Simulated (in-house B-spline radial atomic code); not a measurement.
**Er¹⁷⁺: binding energies from hole states**

Aim: the cost of two holes at once in Er¹⁷⁺, against the sum of the two single holes.

The numbers are computed with in-house B-spline radial atomic code version 1 (Dirac-Hartree-Fock, average of configuration, Fermi nucleus, basis-set limit), except any that are marked as measured or tabulated.

**1. The system**

```
element       : erbium (Z = 68)
charge        : +17
electrons     : 51
configuration : [Kr] 4d10 4f5
Hamiltonian   : Dirac-Coulomb
nucleus       : Fermi, rms radius 5.252 fm
```

Outer shells as boxes (Hund's rule):

[Kr] 4d10 4f5
```
[Kr] core
4d [↑↓][↑↓][↑↓][↑↓][↑↓]
4f [↑ ][↑ ][↑ ][↑ ][↑ ][  ][  ]
```

The boxes draw the filling by Hund's rule, which heavy ions in jj coupling don't follow; these runs average over all states of the configuration.

The run's settings:

```ini
Z = 68
electrons = 51.0
configuration = [Kr] 4d10 4f5
hamiltonian = dirac
method = hf
spin_polarised = False
nucleus = fermi
rms_radius = 5.2516
mass_number = 166
atomic_mass = 165.930301067
speed_of_light = 137.035999084
```

This reference run was done before. Its total energy is -12993.365841 hartree, and its levels are (the highest eight at most):

```tsv
orbital	occupation	energy (eV)	<r> (bohr)
3d5/2	6	-1859.11	0.2050
4s1/2	2	-868.60	0.4981
4p1/2	2	-780.04	0.5044
4p3/2	4	-732.49	0.5299
4d3/2	4	-584.12	0.5436
4d5/2	6	-574.97	0.5522
4f5/2	2.14286	-401.79	0.5706
4f7/2	2.85714	-400.13	0.5745
```

Single holes known from earlier runs (ΔSCF): 1s 58174.8 eV, 3p1/2 2444.60 eV, 4s 865.36 eV, 4p3/2 729.69 eV, 4d5/2 572.39 eV, 4f 398.43 eV.

**2. The 3p1/2 and 3p1/2 holes**

In configurations, a minus sign after the shell means j = l − 1/2 and a plus sign j = l + 1/2; the count of electrons follows.

Settings: those of step 1 with these lines changed.

```diff
@@ -1,4 +1,4 @@
 Z = 68
-electrons = 51.0
-configuration = [Kr] 4d10 4f5
+electrons = 49.0
+configuration = 1s2 2s2 2p6 3s2 3p+4 3d10 4s2 4p6 4d10 4f5
 hamiltonian = dirac
```

The program writes no log. Results of the run, from its result record (rounded, main fields):

```text
{
  "status": "converged",
  "scf [iteration, energy, orbital gradient]": [
    [1, -12727.7227268, 2.96],
    [2, -12798.0299129, 1.28],
    [3, -12809.2353867, 0.358],
    [4, -12810.470429, 0.117],
    [5, -12810.5838081, 0.051],
    [6, -12810.6048847, 0.00268],
    [7, -12810.6049406, 0.00011],
    [8, -12810.6049406, 7.21e-06],
    [9, -12810.6049406, 4.08e-07]
  ],
  "energy [hartree]": {"total": -12810.6049406, "kinetic": 14124.0161844, "nuclear": -30708.8278189, "coulomb": 4019.26973074, "exact_exchange": -245.063036842},
  "breit [hartree]": {"gaunt": 13.81931, "retardation": -1.455659, "frequency_dependence": -0.2198775},
  "qed [hartree]": {"self_energy": 10.15926, "uehling": -1.740519, "wichmann_kroll": 0.06060681},
  "recoil [hartree]": 0.02738231,
  "total_with_corrections [hartree]": -12789.9544373,
  "orbitals [hartree, bohr; first row names the columns]": [
    ["name", "occ", "eps", "<r>"],
    ["1s1/2", 2.0, -2149.6581, 0.020362],
    ["2s1/2", 2.0, -384.44507, 0.085696],
    ["2p1/2", 2.0, -366.28371, 0.07155],
    ["2p3/2", 4.0, -332.85226, 0.078648],
    ["3s1/2", 2.0, -103.46687, 0.22248],
    ["3p3/2", 4.0, -88.794285, 0.22521],
    ["3d3/2", 4.0, -75.429815, 0.19794],
    ["3d5/2", 6.0, -74.389131, 0.20206],
    ["4s1/2", 2.0, -35.487499, 0.48681],
    ["4p1/2", 2.0, -32.110354, 0.49149],
    ["4p3/2", 4.0, -30.382132, 0.51476],
    ["4d3/2", 4.0, -24.891762, 0.52186],
    ["4d5/2", 6.0, -24.5451, 0.52934],
    ["4f5/2", 2.1429, -18.110468, 0.52818],
    ["4f7/2", 2.8571, -18.088183, 0.52958]
  ],
  "sum_r [bohr^k]": {"-1": 451.6178, "1": 15.94379, "2": 7.961048},
  "energy_minus_base [hartree]": 182.7609,
  "energy_minus_base_with_corrections [hartree]": 182.346658
}
```

Wall time 1.4 s (1 thread, shared host).

energy_minus_base is the energy less that of the reference run.

**3. The 3p1/2 and 4d5/2 holes**

Settings: those of step 2 with these lines changed.

```diff
@@ -2,3 +2,3 @@
 electrons = 49.0
-configuration = 1s2 2s2 2p6 3s2 3p+4 3d10 4s2 4p6 4d10 4f5
+configuration = 1s2 2s2 2p6 3s2 3p-1 3p+4 3d10 4s2 4p6 4d-4 4d+5 4f5
 hamiltonian = dirac
```

Results of the run:

```text
{
  "status": "converged",
  "scf [iteration, energy, orbital gradient]": [
    [1, -12808.9116998, 3.08],
    [2, -12870.2695927, 1.39],
    [3, -12879.6634076, 0.406],
    [4, -12880.6949278, 0.117],
    [5, -12880.7912513, 0.0548],
    [6, -12880.8085958, 0.00335],
    [7, -12880.8086618, 0.000177],
    [8, -12880.8086619, 9.87e-06],
    [9, -12880.8086619, 5.26e-07]
  ],
  "energy [hartree]": {"total": -12880.8086619, "kinetic": 14213.8905896, "nuclear": -30916.1165367, "coulomb": 4067.21568277, "exact_exchange": -245.798397585},
  "breit [hartree]": {"gaunt": 14.03781, "retardation": -1.479194, "frequency_dependence": -0.2178416},
  "qed [hartree]": {"self_energy": 10.16066, "uehling": -1.741232, "wichmann_kroll": 0.06064176},
  "recoil [hartree]": 0.02735778,
  "total_with_corrections [hartree]": -12859.9604629,
  "orbitals [hartree, bohr; first row names the columns]": [
    ["name", "occ", "eps", "<r>"],
    ["1s1/2", 2.0, -2146.851, 0.020365],
    ["2s1/2", 2.0, -382.42643, 0.085759],
    ["2p1/2", 2.0, -364.35709, 0.071581],
    ["2p3/2", 4.0, -330.72987, 0.078715],
    ["3s1/2", 2.0, -102.55911, 0.22317],
    ["3p1/2", 1.0, -95.18692, 0.21397],
    ["3p3/2", 4.0, -87.656402, 0.2262],
    ["3d3/2", 4.0, -74.356648, 0.19919],
    ["3d5/2", 6.0, -73.022364, 0.20363],
    ["4s1/2", 2.0, -35.135498, 0.49006],
    ["4p1/2", 2.0, -31.851943, 0.49443],
    ["4p3/2", 4.0, -30.005181, 0.51901],
    ["4d3/2", 4.0, -24.611812, 0.52735],
    ["4d5/2", 5.0, -24.251969, 0.5349],
    ["4f5/2", 2.1429, -17.861241, 0.53747],
    ["4f7/2", 2.8571, -17.757102, 0.54011]
  ],
  "sum_r [bohr^k]": {"-1": 454.6662, "1": 15.77776, "2": 7.858215},
  "energy_minus_base [hartree]": 112.557179,
  "energy_minus_base_with_corrections [hartree]": 112.340632
}
```

Wall time 1.4 s (1 thread, shared host).

**4. The 1s and 4p3/2 holes**

Settings: those of step 3 with these lines changed.

```diff
@@ -2,3 +2,3 @@
 electrons = 49.0
-configuration = 1s2 2s2 2p6 3s2 3p-1 3p+4 3d10 4s2 4p6 4d-4 4d+5 4f5
+configuration = 1s1 2s2 2p6 3s2 3p6 3d10 4s2 4p-2 4p+3 4d10 4f5
 hamiltonian = dirac
```

Results of the run:

```text
{
  "status": "converged",
  "scf [iteration, energy, orbital gradient]": [
    [1, -10747.0580116, 2.86],
    [2, -10814.1439707, 1.1],
    [3, -10825.3787867, 0.343],
    [4, -10826.5695209, 0.11],
    [5, -10826.6746725, 0.0441],
    [6, -10826.6949807, 0.00241],
    [7, -10826.6950224, 7.72e-05],
    [8, -10826.6950224, 1.03e-05],
    [9, -10826.6950224, 3.83e-07]
  ],
  "energy [hartree]": {"total": -10826.6950224, "kinetic": 11849.1632547, "nuclear": -26369.9662632, "coulomb": 3898.99941019, "exact_exchange": -204.891424163},
  "breit [hartree]": {"gaunt": 7.264712, "retardation": -0.9797536, "frequency_dependence": -0.1182165},
  "qed [hartree]": {"self_energy": 6.14817, "uehling": -1.021145, "wichmann_kroll": 0.03556765},
  "recoil [hartree]": 0.02408263,
  "total_with_corrections [hartree]": -10815.3416054,
  "orbitals [hartree, bohr; first row names the columns]": [
    ["name", "occ", "eps", "<r>"],
    ["1s1/2", 1.0, -2183.9849, 0.020316],
    ["2s1/2", 2.0, -389.67617, 0.084893],
    ["2p1/2", 2.0, -374.34199, 0.070409],
    ["2p3/2", 4.0, -338.79518, 0.077673],
    ["3s1/2", 2.0, -104.18842, 0.22095],
    ["3p1/2", 2.0, -96.768384, 0.21016],
    ["3p3/2", 4.0, -89.084327, 0.22379],
    ["3d3/2", 4.0, -75.720764, 0.19663],
    ["3d5/2", 6.0, -74.032191, 0.20082],
    ["4s1/2", 2.0, -35.321692, 0.48665],
    ["4p1/2", 2.0, -32.233022, 0.48983],
    ["4p3/2", 3.0, -30.365468, 0.51428],
    ["4d3/2", 4.0, -24.768338, 0.52339],
    ["4d5/2", 6.0, -24.323256, 0.53196],
    ["4f5/2", 2.1429, -17.822463, 0.53736],
    ["4f7/2", 2.8571, -17.726887, 0.54113]
  ],
  "sum_r [bohr^k]": {"-1": 387.8038, "1": 15.86914, "2": 7.837101},
  "energy_minus_base [hartree]": 2166.67082,
  "energy_minus_base_with_corrections [hartree]": 2156.95949
}
```

Wall time 1.2 s (1 thread, shared host).

**5. The 4s and 4f holes**

Settings: those of step 4 with these lines changed.

```diff
@@ -2,3 +2,3 @@
 electrons = 49.0
-configuration = 1s1 2s2 2p6 3s2 3p6 3d10 4s2 4p-2 4p+3 4d10 4f5
+configuration = 1s2 2s2 2p6 3s2 3p6 3d10 4s1 4p6 4d10 4f4
 hamiltonian = dirac
```

Results of the run:

```text
{
  "status": "converged",
  "scf [iteration, energy, orbital gradient]": [
    [1, -12884.3286897, 2.6],
    [2, -12937.3372128, 0.881],
    [3, -12944.5686684, 0.291],
    [4, -12945.3760512, 0.0989],
    [5, -12945.4567435, 0.0337],
    [6, -12945.4696975, 0.00232],
    [7, -12945.4697383, 9.67e-05],
    [8, -12945.4697384, 4.12e-06],
    [9, -12945.4697384, 2.86e-07]
  ],
  "energy [hartree]": {"total": -12945.4697384, "kinetic": 14291.8643788, "nuclear": -31106.0997375, "coulomb": 4119.98519442, "exact_exchange": -251.219574069},
  "breit [hartree]": {"gaunt": 14.25278, "retardation": -1.503694, "frequency_dependence": -0.216438},
  "qed [hartree]": {"self_energy": 10.12939, "uehling": -1.736492, "wichmann_kroll": 0.0604909},
  "recoil [hartree]": 0.02725058,
  "total_with_corrections [hartree]": -12924.4564492,
  "orbitals [hartree, bohr; first row names the columns]": [
    ["name", "occ", "eps", "<r>"],
    ["1s1/2", 2.0, -2144.0578, 0.020368],
    ["2s1/2", 2.0, -380.31388, 0.085841],
    ["2p1/2", 2.0, -362.3372, 0.071558],
    ["2p3/2", 4.0, -328.56166, 0.078795],
    ["3s1/2", 2.0, -101.6588, 0.2242],
    ["3p1/2", 2.0, -93.820281, 0.21401],
    ["3p3/2", 4.0, -86.579914, 0.22733],
    ["3d3/2", 4.0, -73.305104, 0.20056],
    ["3d5/2", 6.0, -71.743974, 0.2047],
    ["4s1/2", 1.0, -34.965298, 0.49269],
    ["4p1/2", 2.0, -31.485091, 0.4985],
    ["4p3/2", 4.0, -29.686518, 0.52323],
    ["4d3/2", 4.0, -24.302814, 0.53272],
    ["4d5/2", 6.0, -23.95071, 0.54081],
    ["4f5/2", 1.7143, -17.658671, 0.54545],
    ["4f7/2", 2.2857, -17.591249, 0.54893]
  ],
  "sum_r [bohr^k]": {"-1": 457.46, "1": 15.63497, "2": 7.781007},
  "energy_minus_base [hartree]": 47.8961021,
  "energy_minus_base_with_corrections [hartree]": 47.8446461
}
```

Run time: 1.2 s. Hardware: 1 thread, shared host.

Radial density 4πr²n(r) and radial functions P(r) = rR(r):

```tsv
r (bohr)	4πr²n	4s1/2	4f7/2
0.00158	11.01	0.1795	0.0000
0.00230	19.16	0.2351	0.0000
0.00334	31.80	0.2991	0.0000
0.00485	49.52	0.3647	0.0000
0.00705	70.48	0.4158	0.0000
0.0103	88.47	0.4207	0.0001
0.0149	93.97	0.3350	0.0003
0.0217	86.48	0.1098	0.0010
0.0315	85.00	-0.2472	0.0038
0.0457	106.9	-0.5985	0.0134
0.0665	121.2	-0.6268	0.0440
0.0966	99.17	-0.0467	0.1285
0.140	100.4	0.8098	0.3229
0.204	100.6	0.8358	0.6814
0.296	51.98	-0.4883	1.1310
0.431	51.83	-1.6607	1.4061
0.626	35.83	-1.2651	1.2090
0.910	6.272	-0.3651	0.6424
1.32	0.2299	-0.0336	0.1710
1.92	0.001170	-0.0006	0.0156
```

Clear maxima of the radial density (full grid of the record): 0.015, 0.067, 0.17, 0.43 bohr.

X-ray form factor of the spherical density:

```tsv
sinθ/λ (1/Å)	f (electrons)
0	49.000
0.1	48.432
0.2	46.794
0.3	44.266
0.4	41.110
0.6	34.068
0.8	27.616
1	22.708
1.4	17.091
1.8	14.006
2.5	9.664
4	5.174
6	3.390
```

**6. The 1s and 1s holes**

Settings: those of step 5 with these lines changed.

```diff
@@ -2,3 +2,3 @@
 electrons = 49.0
-configuration = 1s2 2s2 2p6 3s2 3p6 3d10 4s1 4p6 4d10 4f4
+configuration = 2s2 2p6 3s2 3p6 3d10 4s2 4p6 4d10 4f5
 hamiltonian = dirac
```

Results of the run:

```text
{
  "status": "converged",
  "scf [iteration, energy, orbital gradient]": [
    [1, -8575.71642813, 2.97],
    [2, -8659.64645434, 1.24],
    [3, -8674.27093762, 0.388],
    [4, -8675.81229587, 0.119],
    [5, -8675.94464406, 0.0464],
    [6, -8675.97126124, 0.00191],
    [7, -8675.97128487, 0.00012],
    [8, -8675.97128499, 1.14e-05],
    [9, -8675.97128499, 4.75e-07]
  ],
  "energy [hartree]": {"total": -8675.97128499, "kinetic": 9361.24345079, "nuclear": -21595.016094, "coulomb": 3764.51879246, "exact_exchange": -206.717434278},
  "breit [hartree]": {"gaunt": 4.505493, "retardation": -0.4176199, "frequency_dependence": -0.01229726},
  "qed [hartree]": {"self_energy": 2.053797, "uehling": -0.2841327, "wichmann_kroll": 0.009912092},
  "recoil [hartree]": 0.02106269,
  "total_with_corrections [hartree]": -8670.09507065,
  "orbitals [hartree, bohr; first row names the columns]": [
    ["name", "occ", "eps", "<r>"],
    ["2s1/2", 2.0, -398.93083, 0.084055],
    ["2p1/2", 2.0, -386.33557, 0.069312],
    ["2p3/2", 4.0, -349.02234, 0.076592],
    ["3s1/2", 2.0, -106.71537, 0.21809],
    ["3p1/2", 2.0, -99.7553, 0.20651],
    ["3p3/2", 4.0, -91.68479, 0.21987],
    ["3d3/2", 4.0, -78.163144, 0.1929],
    ["3d5/2", 6.0, -76.362238, 0.19715],
    ["4s1/2", 2.0, -36.03887, 0.48012],
    ["4p1/2", 2.0, -32.916309, 0.48158],
    ["4p3/2", 4.0, -30.917247, 0.5065],
    ["4d3/2", 4.0, -25.212808, 0.5143],
    ["4d5/2", 6.0, -24.810035, 0.52275],
    ["4f5/2", 2.1429, -17.995167, 0.52875],
    ["4f7/2", 2.8571, -17.916285, 0.53253]
  ],
  "sum_r [bohr^k]": {"-1": 317.5766, "1": 16.09391, "2": 7.87395},
  "energy_minus_base [hartree]": 4317.39456,
  "energy_minus_base_with_corrections [hartree]": 4302.20602
}
```

Wall time 1.1 s (1 thread, shared host).

**7. What the holes cost**

| two holes | ΔSCF (eV) | less the two single holes (eV) |
| --- | --- | --- |
| 3p1/2 and 3p1/2 | 4973.18 | 83.97 |
| 3p1/2 and 4d5/2 | 3062.84 | 45.85 |
| 1s and 4p3/2 | 58958.1 | 53.59 |
| 4s and 4f | 1303.32 | 39.53 |
| 1s and 1s | 117482.3 | 1132.60 |

**Reading.** Two holes cost more than the sum of each, because the second electron leaves a more charged ion. The excess runs from 39.5 eV (4s and 4f) to 1132.6 eV (1s and 1s); it tends to be largest where both holes are compact. Values are for the free ion, measured from the vacuum level.
